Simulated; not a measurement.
# A bilayer with Te₂Pd on HfS₂, the upper one turned by 180 degrees about the normal: two sheets slid over each other

A grid of calculations on a bilayer with Te₂Pd on HfS₂, the upper one turned by 180 degrees about the normal (6 atoms in the cell), to see where the energy is lowest and how it rises around there.

Program: an electronic-structure code. Level of theory: DFT PBE+D3(BJ), scalar-relativistic, plane waves, PAW. These are calculated values, not measurements.

2 further runs of the same task are left out: 2 set aside as unsound or not needed.

**1. The system as given**

Symmetry: P3m1, No. 156, trigonal system. Conventional cell: a = 3.505 Å, b = 3.505 Å, c = 24.339 Å, α = 90.00°, β = 90.00°, γ = 120.00°. Hf (site symmetry 3m) is surrounded by 6 S at 2.56 Å. Around S (site symmetry 3m) lie 3 Hf at 2.56 Å. Pd (site symmetry 3m) is surrounded by 6 Te at 2.74 Å. Te (site symmetry 3m) has 3 Pd at 2.74 Å as nearest neighbours.

Structure file:

```
Hf S Pd Te
1.0
     3.50503    0.00000    0.00000
    -1.75251    3.03544    0.00000
     0.00000    0.00000   24.33909
Hf S Pd Te
1 2 1 2
Direct
  0.00000 0.00000 0.24939
  0.33333 0.66666 0.31390
  0.33333 0.66666 0.18489
  0.66667 0.33335 0.55177
  0.33333 0.66666 0.62776
  0.33333 0.66666 0.47578
```

**2. Setting up the map**

Atoms count from 1 in the order of the input.

The upper layer of a bilayer is slid over the lower one; relaxed at each slide: nothing; the origin of the map has Te6 above S2; the distance between the facing planes is held at 3.94 Å.

- slide of the upper layer along the first cell vector, from Te6 above S2: 6 values from 0.000 to 0.833, periodic
- slide of the upper layer along the second cell vector, from Te6 above S2: 6 values from 0.000 to 0.833, periodic

Nothing else is relaxed. Points are written as (first, second).

The two vectors of the plane (Å): (3.505, 0.000, 0.000); (-1.752, 3.035, 0.000).

Of the runs on the grid, 8 are shown in the steps below; the others differ only in the two coordinates.

**3. Grid point (0/6, 0/6) of the map's two axes**

input.yaml

```yaml
crystal:
  lattice:
    - [3.5050284094, 0.0, 0.0]
    - [-1.7525142047, 3.0354436435, 0.0]
    - [0.0, 0.0, 24.3390901503]
  atoms:
    - { symbol: Hf, position: [0.0, 0.0, 0.2493931197] }
    - { symbol: S, position: [0.3333333333, 0.6666666667, 0.3138984735] }
    - { symbol: S, position: [0.3333333333, 0.6666666667, 0.1848877658] }
    - { symbol: Pd, position: [0.6666666667, 1.3333333333, 0.5517686411] }
    - { symbol: Te, position: [0.3333333333, 0.6666666667, 0.6277592981] }
    - { symbol: Te, position: [0.3333333333, 0.6666666667, 0.4757779841] }
basis:
  ecutwfc: 420
kpoints:
  mp_grid: { grid: [12, 12, 1] }
hamiltonian:
  xc: pbe
  pseudopotentials: { kind: paw, paw: { folder: soft_1 } }
  dispersion: d3bj
scf:
  occupations: { method: gaussian, width: 0.1 }
output:
  forces: true
  eigenvalues: true
efield:
  axis: 3
  dipole_correction: true
  ramp_width: 0.04
```

The run is started by

```
$ dft run input.yaml --threads 2 --pin off --max-ram 6144MiB --backend cpu --events-out ev --progress --plain --runs-dir out
```

The program printed, cut to the lines that bear on the results:

```text
Warning: RAYON_NUM_THREADS=2 ignored (pool sized by the plan → 2); use --threads N
[...]
Pseudopotentials: kind: paw
Pseudopotential: Hf, paw, valence charge 26, recommended cutoff 420 eV (normal), <dir>
Pseudopotential: S, paw, valence charge 6, recommended cutoff 420 eV (normal), <dir>
Pseudopotential: Pd, paw, valence charge 18, recommended cutoff 420 eV (normal), <dir>
Pseudopotential: Te, paw, valence charge 16, recommended cutoff 420 eV (normal), <dir>
Functional definition: PBE
[...]
Crystal: 6 atoms, lattice volume = 258.951 Å³
Basis set: ecut = 420 eV, 5019 PW (Γ), exchange–correlation on 48×48×360 points (8 copies of the dense FFT grid, shifted against one another)
Bands: 53, of which v1, the nominal top of the filled ones, is band 44 counted from 1 (43 counted from 0)
Symmetry: 6 space group operations
Space group: P3m1 (ITA 156), of the structure as read, at distance tolerance 6.4e-5 Å
k-points: 19 of 144 (time reversal used)
[...]
SCF iter   1: F=—  HF=-38472.727800 eV  |F-HF|=—  |Δ(HF+E_count)|=         —  Δρ=1.10e-1  dr2=1.93e2  ethr=3.10e-3  p=0.000 e·Å  D=1.26e-6 V/Å  ΔV_dip=-0.00 eV  dr2_dipole=7.62e1  V_vac-E_F(+/−)=4.05/4.05 eV  ⟨swp⟩=10.8  Hψ=4697  notcnv=0
[...]
SCF iter  17: F=-38465.669312 eV  HF=-38465.669312 eV  |F-HF|=4.74e-9  |Δ(HF+E_count)|=   2.63e-8  Δρ=1.74e-6  dr2=3.04e-8  ethr=1.14e-10  p=0.076 e·Å  D=5.31e-2 V/Å  ΔV_dip=-1.29 eV  dr2_dipole=7.71e-9  V_vac-E_F(+/−)=4.56/5.86 eV  ⟨swp⟩=24.4  Hψ=8175  notcnv=0
[...]
SCF converged after 17 iterations
Free energy (F): -38465.669312 eV
[...]
E sigma→0 (E₀):  -38465.657001 eV
Entropy (-TS):   -0.024623 eV (-4.104 meV/atom)
Fermi energy:    3.549449 eV
Dipole field:    D = 0.053013 V/Å  (p = 0.075865 e·Å, saw-weighted, corrected)
Work function:   Φ+ = 4.5643 eV   Φ− = 5.8546 eV
Levels:          The Fermi level and band energies are counted from a zero that moves with the ramp; work functions are not
[...]
--- Forces (eV/Å), atoms counted from 1 ---
  atom   1  Hf    -0.00000000     0.00000000    -0.12069014
  atom   2  S     -0.00000000     0.00000000     0.18020790
  atom   3  S     -0.00000000     0.00000000     0.05930317
  atom   4  Pd    -0.00000000     0.00000000    -0.01389728
  atom   5  Te     0.00000000     0.00000000    -0.01786296
  atom   6  Te     0.00000000     0.00000000    -0.08707552
[...]
--- Band table (eV; the first three rows and the last of 19) ---
[...]
```

Run time: 41 s. Hardware: 2 threads of AMD EPYC 7R43 (Zen 3), shared host; peak memory 0.64 GiB.

**4. Grid point (4/6, 2/6) of the map's two axes**

input.yaml, as its differences from that of step 3:

```diff
@@ -9,5 +9,5 @@
     - { symbol: S, position: [0.3333333333, 0.6666666667, 0.1848877658] }
-    - { symbol: Pd, position: [0.6666666667, 1.3333333333, 0.5517686411] }
-    - { symbol: Te, position: [0.3333333333, 0.6666666667, 0.6277592981] }
-    - { symbol: Te, position: [0.3333333333, 0.6666666667, 0.4757779841] }
+    - { symbol: Pd, position: [1.3333333333, 1.6666666667, 0.5517686411] }
+    - { symbol: Te, position: [1.0, 1.0, 0.6277592981] }
+    - { symbol: Te, position: [1.0, 1.0, 0.4757779841] }
 basis:
```

The run is started by

```
$ dft run input.yaml --threads 2 --pin off --max-ram 6144MiB --backend cpu --events-out ev --progress --plain --runs-dir out
```

The program printed, cut to the lines that bear on the results:

```text
Warning: RAYON_NUM_THREADS=2 ignored (pool sized by the plan → 2); use --threads N
[...]
[... 6 set-up lines as earlier in the session ...]
[...]
Crystal: 6 atoms, lattice volume = 258.951 Å³
Basis set: ecut = 420 eV, 5019 PW (Γ), exchange–correlation on 48×48×360 points (8 copies of the dense FFT grid, shifted against one another)
Bands: 53, of which v1, the nominal top of the filled ones, is band 44 counted from 1 (43 counted from 0)
[... 2 set-up lines as earlier in the session ...]
[...]
SCF converged after 18 iterations
Free energy (F): -38465.676770 eV
[...]
E sigma→0 (E₀):  -38465.664830 eV
Entropy (-TS):   -0.023879 eV (-3.980 meV/atom)
Fermi energy:    3.547239 eV
Dipole field:    D = 0.052880 V/Å  (p = 0.075674 e·Å, saw-weighted, corrected)
Work function:   Φ+ = 4.5644 eV   Φ− = 5.8514 eV
Levels:          The Fermi level and band energies are counted from a zero that moves with the ramp; work functions are not
[...]
--- Forces (eV/Å), atoms counted from 1 ---
  atom   1  Hf    -0.00000000     0.00000000    -0.11585237
  atom   2  S     -0.00000000     0.00000000     0.20862211
  atom   3  S     -0.00000000     0.00000000     0.05539785
  atom   4  Pd    -0.00000000     0.00000000    -0.03696435
  atom   5  Te     0.00000000     0.00000000    -0.01165018
  atom   6  Te     0.00000000     0.00000000    -0.09955305
[...]
--- Band table (eV; the first three rows and the last of 19) ---
[...]
```

Wall time 47 s (2 threads of AMD EPYC 7R43 (Zen 3), shared host); peak memory 0.65 GiB.

**5. The run at (0/6, 1/6) of the map's two axes**

input.yaml, as its differences from that of step 4:

```diff
@@ -9,5 +9,5 @@
     - { symbol: S, position: [0.3333333333, 0.6666666667, 0.1848877658] }
-    - { symbol: Pd, position: [1.3333333333, 1.6666666667, 0.5517686411] }
-    - { symbol: Te, position: [1.0, 1.0, 0.6277592981] }
-    - { symbol: Te, position: [1.0, 1.0, 0.4757779841] }
+    - { symbol: Pd, position: [0.6666666667, 1.5, 0.5517686411] }
+    - { symbol: Te, position: [0.3333333333, 0.8333333333, 0.6277592981] }
+    - { symbol: Te, position: [0.3333333333, 0.8333333333, 0.4757779841] }
 basis:
@@ -25,2 +25,6 @@
   eigenvalues: true
+  write_density: true
+  write_potential: true
+  elf: true
+  volumetric_format: npy
 efield:
```

The run is started by

```
$ dft run input.yaml --threads 2 --pin off --max-ram 6144MiB --backend cpu --events-out ev --progress --plain --runs-dir out
```

The program printed, cut to the lines that bear on the results:

```text
[...]
WARN: The output density's exchange-correlation potential varies sharply where the density is thin. Do not read a vacuum level from v_tot or v_xc, or from such a field of the output density. On a cell that repeats whose density bears no net charge and no dipole along the vacuum's axis use [...]
SCF converged after 17 iterations
Free energy (F): -38465.670329 eV
[...]
E sigma→0 (E₀):  -38465.658098 eV
Entropy (-TS):   -0.024462 eV (-4.077 meV/atom)
Fermi energy:    3.549191 eV
Dipole field:    D = 0.052934 V/Å  (p = 0.075752 e·Å, saw-weighted, corrected)
Work function:   Φ+ = 4.5650 eV   Φ− = 5.8534 eV
Levels:          The Fermi level and band energies are counted from a zero that moves with the ramp; work functions are not
[...]
--- Forces (eV/Å), atoms counted from 1 ---
  atom   1  Hf     0.00114698    -0.00239466    -0.11885668
  atom   2  S      0.00292749    -0.00218254     0.18503088
  atom   3  S     -0.00153427     0.00235641     0.05773405
  atom   4  Pd    -0.00028941    -0.00295859    -0.01850463
  atom   5  Te    -0.00183071     0.00315737    -0.01668497
  atom   6  Te    -0.00042009     0.00202394    -0.08875022
[...]
--- Band table (eV; the first three rows and the last of 74) ---
[...]
```

It took 2 min on 2 threads of AMD EPYC 7R43 (Zen 3), shared host; peak memory 1 GiB.

Density in a lattice plane of the grid's cell (edges 3.51 and 24.34 Å, at 0.333 of the third edge), which holds S and Te.

Ten even steps from ' ' (0.00 e/Å³) to '@' (5.44 e/Å³):
```
            
            
            
            
            
            
::      ::@@
..      ..==
    ..      
..      ..##
..      ..**
            
        ..  
      ::..::
            
      ::..::
        ..  
            
            
            
```
Columns run along the first of these edges and rows up along the second, over one cell in 6 and 20 even steps from the bottom left corner. Atoms in the plane (fractional): S at (0.67, 0.31), S at (0.67, 0.18), Te at (0.83, 0.63), Te at (0.83, 0.48).

ELF in the same plane.

Ten even steps from ' ' (0.00) to '@' (0.93):
```
            
            
            
            
            
**::  ::**##
==**..**==::
==++::++==::
..::--::....
==++::++==::
++**..**++::
..        ..
++  ++@@@@@@
##..##%%..%%
  ::  ::::..
##..##%%..%%
++  ++@@@@@@
      --==--
            
            
```
Columns run along the first of these edges and rows up along the second, over one cell in 6 and 20 even steps from the bottom left corner. Atoms in the plane (fractional): S at (0.67, 0.31), S at (0.67, 0.18), Te at (0.83, 0.63), Te at (0.83, 0.48).

Both are smooth fields of the valence electrons: close to the nuclei they are not physical.

The highest ELF values outside the cores: 0.94 beside S, off the lines to its neighbours, 0.9 Å from S; 0.88 on the S–Hf line, 0.9 Å from S; 0.80 beside Te, off the lines to its neighbours, 1.5 Å from Te.

**6. Changing settings: symmetry.detect false, mp_grid.shift [0.5, 0.5, 0.0], ecutwfc left out**

input.yaml, as its differences from that of step 5:

```diff
@@ -12,6 +12,5 @@
     - { symbol: Te, position: [0.3333333333, 0.8333333333, 0.4757779841] }
-basis:
-  ecutwfc: 420
+  symmetry: { detect: false }
 kpoints:
-  mp_grid: { grid: [12, 12, 1] }
+  mp_grid: { grid: [12, 12, 1], shift: [0.5, 0.5, 0.0] }
 hamiltonian:
@@ -25,6 +24,2 @@
   eigenvalues: true
-  write_density: true
-  write_potential: true
-  elf: true
-  volumetric_format: npy
 efield:
```

The run is started by

```
$ dft run input.yaml --threads 2 --pin off --max-ram 6144MiB --backend cpu --events-out ev --progress --plain --runs-dir out
```

The program printed, cut to the lines that bear on the results:

```text
Warning: RAYON_NUM_THREADS=2 ignored (pool sized by the plan → 2); use --threads N
[...]
[... 6 set-up lines as earlier in the session ...]
[...]
Crystal: 6 atoms, lattice volume = 258.951 Å³
Basis set: ecut = 420 eV, 5019 PW (Γ), exchange–correlation on 48×48×360 points (8 copies of the dense FFT grid, shifted against one another)
Bands: 53, of which v1, the nominal top of the filled ones, is band 44 counted from 1 (43 counted from 0)
Symmetry: 1 space group operations
k-points: 72 of 144 (time reversal used)
[...]
SCF converged after 21 iterations
Free energy (F): -38465.683174 eV
[...]
E sigma→0 (E₀):  -38465.674106 eV
Entropy (-TS):   -0.018136 eV (-3.023 meV/atom)
Fermi energy:    3.560067 eV
Dipole field:    D = 0.054199 V/Å  (p = 0.077562 e·Å, saw-weighted, corrected)
Work function:   Φ+ = 4.5312 eV   Φ− = 5.8504 eV
Levels:          The Fermi level and band energies are counted from a zero that moves with the ramp; work functions are not
[...]
--- Forces (eV/Å), atoms counted from 1 ---
  atom   1  Hf     0.00367358    -0.00417817    -0.12446212
  atom   2  S      0.00164224    -0.00118926     0.18888165
  atom   3  S     -0.00281620     0.00335134     0.06231168
  atom   4  Pd    -0.01560974     0.00726321    -0.02727909
  atom   5  Te     0.00553424    -0.00154287    -0.07564416
  atom   6  Te     0.00757620    -0.00370355    -0.02380360
[...]
--- Band table (eV; the first three rows and the last of 72) ---
[...]
```

Wall time 2.4 min (2 threads of AMD EPYC 7R43 (Zen 3), shared host); peak memory 1 GiB.

| run | ending | energy change | gap (eV) | force (eV/Å) | cycles | time |
| --- | --- | --- | --- | --- | --- | --- |
| step 5 | converged | 0 | 0.00 | 0.19 | 17 | 2 min |
| variant | converged | -2.1 meV/atom | 0.00 | 0.19 | 21 | 2.4 min |

Changing the use of symmetry and k-point mesh moves the energy by -2.1 meV/atom. The energy is not variational in the mesh, so the sign tells nothing. Of the settings changed, the mesh is the one that moves energies this far.

**7. The run at (0/6, 3/6) of the map's two axes**

input.yaml, as its differences from that of step 5:

```diff
@@ -9,5 +9,5 @@
     - { symbol: S, position: [0.3333333333, 0.6666666667, 0.1848877658] }
-    - { symbol: Pd, position: [0.6666666667, 1.5, 0.5517686411] }
-    - { symbol: Te, position: [0.3333333333, 0.8333333333, 0.6277592981] }
-    - { symbol: Te, position: [0.3333333333, 0.8333333333, 0.4757779841] }
+    - { symbol: Pd, position: [0.6666666667, 1.8333333333, 0.5517686411] }
+    - { symbol: Te, position: [0.3333333333, 1.1666666667, 0.6277592981] }
+    - { symbol: Te, position: [0.3333333333, 1.1666666667, 0.4757779841] }
 basis:
@@ -25,6 +25,2 @@
   eigenvalues: true
-  write_density: true
-  write_potential: true
-  elf: true
-  volumetric_format: npy
 efield:
```

The run is started by

```
$ dft run input.yaml --threads 2 --pin off --max-ram 6144MiB --backend cpu --events-out ev --progress --plain --runs-dir out
```

The program printed, cut to the lines that bear on the results:

```text
[...]
SCF converged after 18 iterations
Free energy (F): -38465.673443 eV
[...]
E sigma→0 (E₀):  -38465.661450 eV
Entropy (-TS):   -0.023985 eV (-3.998 meV/atom)
Fermi energy:    3.548159 eV
Dipole field:    D = 0.053133 V/Å  (p = 0.076036 e·Å, saw-weighted, corrected)
Work function:   Φ+ = 4.5620 eV   Φ− = 5.8552 eV
Levels:          The Fermi level and band energies are counted from a zero that moves with the ramp; work functions are not
[...]
--- Forces (eV/Å), atoms counted from 1 ---
  atom   1  Hf    -0.00119687    -0.00069101    -0.11384244
  atom   2  S      0.00547942     0.00316354     0.19934935
  atom   3  S     -0.00037596    -0.00021706     0.05300000
  atom   4  Pd    -0.00592827    -0.00342269    -0.03188485
  atom   5  Te    -0.00006023    -0.00003477    -0.01342017
  atom   6  Te     0.00208110     0.00120152    -0.09322177
[...]
--- Band table (eV; the first three rows and the last of 43) ---
[...]
```

Run time: 57 s. Hardware: 2 threads of AMD EPYC 7R43 (Zen 3), shared host; peak memory 0.81 GiB.

**8. Point (1/6, 2/6) of the map's two axes**

input.yaml, as its differences from that of step 7:

```diff
@@ -9,5 +9,5 @@
     - { symbol: S, position: [0.3333333333, 0.6666666667, 0.1848877658] }
-    - { symbol: Pd, position: [0.6666666667, 1.8333333333, 0.5517686411] }
-    - { symbol: Te, position: [0.3333333333, 1.1666666667, 0.6277592981] }
-    - { symbol: Te, position: [0.3333333333, 1.1666666667, 0.4757779841] }
+    - { symbol: Pd, position: [0.8333333333, 1.6666666667, 0.5517686411] }
+    - { symbol: Te, position: [0.5, 1.0, 0.6277592981] }
+    - { symbol: Te, position: [0.5, 1.0, 0.4757779841] }
 basis:
```

The run is started by

```
$ dft run input.yaml --threads 2 --pin off --max-ram 6144MiB --backend cpu --events-out ev --progress --plain --runs-dir out
```

The program printed, cut to the lines that bear on the results:

```text
Warning: RAYON_NUM_THREADS=2 ignored (pool sized by the plan → 2); use --threads N
[...]
[... 6 set-up lines as earlier in the session ...]
[...]
Crystal: 6 atoms, lattice volume = 258.951 Å³
Basis set: ecut = 420 eV, 5019 PW (Γ), exchange–correlation on 48×48×360 points (8 copies of the dense FFT grid, shifted against one another)
Bands: 53, of which v1, the nominal top of the filled ones, is band 44 counted from 1 (43 counted from 0)
Symmetry: 2 space group operations
Space group: Cm (ITA 8), of the structure as read, at distance tolerance 6.4e-5 Å
[...]
SCF converged after 18 iterations
Free energy (F): -38465.670955 eV
[...]
E sigma→0 (E₀):  -38465.658838 eV
Entropy (-TS):   -0.024234 eV (-4.039 meV/atom)
Fermi energy:    3.548915 eV
Dipole field:    D = 0.053143 V/Å  (p = 0.076051 e·Å, saw-weighted, corrected)
Work function:   Φ+ = 4.5621 eV   Φ− = 5.8556 eV
Levels:          The Fermi level and band energies are counted from a zero that moves with the ramp; work functions are not
[...]
--- Forces (eV/Å), atoms counted from 1 ---
  atom   1  Hf    -0.00000000    -0.00359955    -0.11547726
  atom   2  S     -0.00000000    -0.00078211     0.18999509
  atom   3  S     -0.00000000     0.00291587     0.05439659
  atom   4  Pd    -0.00000000    -0.00629107    -0.02428942
  atom   5  Te     0.00000000     0.00413522    -0.01543934
  atom   6  Te     0.00000000     0.00361813    -0.08917878
[...]
--- Band table (eV; the first three rows and the last of 43) ---
[...]
```

It took 56 s on 2 threads of AMD EPYC 7R43 (Zen 3), shared host; peak memory 0.81 GiB.

**9. A run with other settings**

input.yaml, as its differences from that of step 8:

```diff
@@ -15,3 +15,3 @@
 kpoints:
-  mp_grid: { grid: [12, 12, 1] }
+  mp_grid: { grid: [12, 11, 2] }
 hamiltonian:
@@ -22,2 +22,3 @@
   occupations: { method: gaussian, width: 0.1 }
+  max_iter: 60
 output:
```

The run is started by

```
$ dft run input.yaml --threads 2 --pin off --max-ram 6144MiB --backend cpu --events-out ev --progress --plain --runs-dir out
```

The program printed, cut to the lines that bear on the results:

```text
Warning: crystal.symmetry: narrowed to the stabiliser of the k-point mesh — unitary ops 2 → 1; excluded 1 operation that carries a point of the 12×11×2 mesh (shift [0, 0, 0]) off the mesh (the run samples exactly the mesh kpoints.mp_grid names, as under crystal.symmetry.detect: false, and [...]
Warning: RAYON_NUM_THREADS=2 ignored (pool sized by the plan → 2); use --threads N
[...]
[... 6 set-up lines as earlier in the session ...]
[...]
Crystal: 6 atoms, lattice volume = 258.951 Å³
Basis set: ecut = 420 eV, 5019 PW (Γ), exchange–correlation on 48×48×360 points (8 copies of the dense FFT grid, shifted against one another)
[...]
SCF iter  20: F=-38465.680568 eV  HF=-38465.680568 eV  |F-HF|=1.07e-8  |Δ(HF+E_count)|=   1.26e-8  Δρ=7.75e-7  dr2=7.09e-9  ethr=1.14e-10  p=0.077 e·Å  D=5.39e-2 V/Å  ΔV_dip=-1.31 eV  dr2_dipole=4.23e-9  V_vac-E_F(+/−)=4.54/5.86 eV  ⟨swp⟩=25.8  Hψ=53322  notcnv=0
[...]
SCF converged after 20 iterations
Free energy (F): -38465.680568 eV
[...]
E sigma→0 (E₀):  -38465.670446 eV
Entropy (-TS):   -0.020244 eV (-3.374 meV/atom)
Fermi energy:    3.552224 eV
Dipole field:    D = 0.053863 V/Å  (p = 0.077081 e·Å, saw-weighted, corrected)
Work function:   Φ+ = 4.5437 eV   Φ− = 5.8547 eV
Levels:          The Fermi level and band energies are counted from a zero that moves with the ramp; work functions are not
[...]
--- Forces (eV/Å), atoms counted from 1 ---
  atom   1  Hf    -0.00304351    -0.00200862    -0.11815156
  atom   2  S      0.00117687    -0.00142104     0.19245009
  atom   3  S      0.00177955     0.00228940     0.05670915
  atom   4  Pd    -0.00756126    -0.02195003    -0.02535823
  atom   5  Te     0.00335684     0.01190886    -0.04463405
  atom   6  Te     0.00429099     0.01118074    -0.06101768
[...]
--- Band table (eV; the first three rows and the last of 134) ---
[...]
```

Wall time 4.5 min (2 threads of AMD EPYC 7R43 (Zen 3), shared host); peak memory 1.4 GiB.

**10. Can this result be trusted?**

Its log warns: «crystal.symmetry: narrowed to the stabiliser of the k-point mesh — unitary ops 2 → 1; excluded 1 operation that carries a point of the 12×11×2 mesh (shift [0, 0 ...»

Look at the input: kpoints.mp_grid.grid is [12, 11, 2]. The mesh has lower symmetry than the crystal, so equivalent directions are sampled differently.

The way back: set kpoints.mp_grid.grid to [12, 12, 1].

| run | ending | energy change | gap (eV) | force (eV/Å) | cycles | time |
| --- | --- | --- | --- | --- | --- | --- |
| step 8 | converged | 0 | 0.00 | 0.19 | 18 | 56 s |
| altered | converged | -1.6 meV/atom | 0.00 | 0.19 | 20 | 4.5 min |

Changing the k-point mesh moves the energy by -1.6 meV/atom. Sampling errors of the energy have no fixed sign. Cost: 20 SCF cycles against 18, 4.5 min against 56 s.

(Continued in part 2 of 2.)
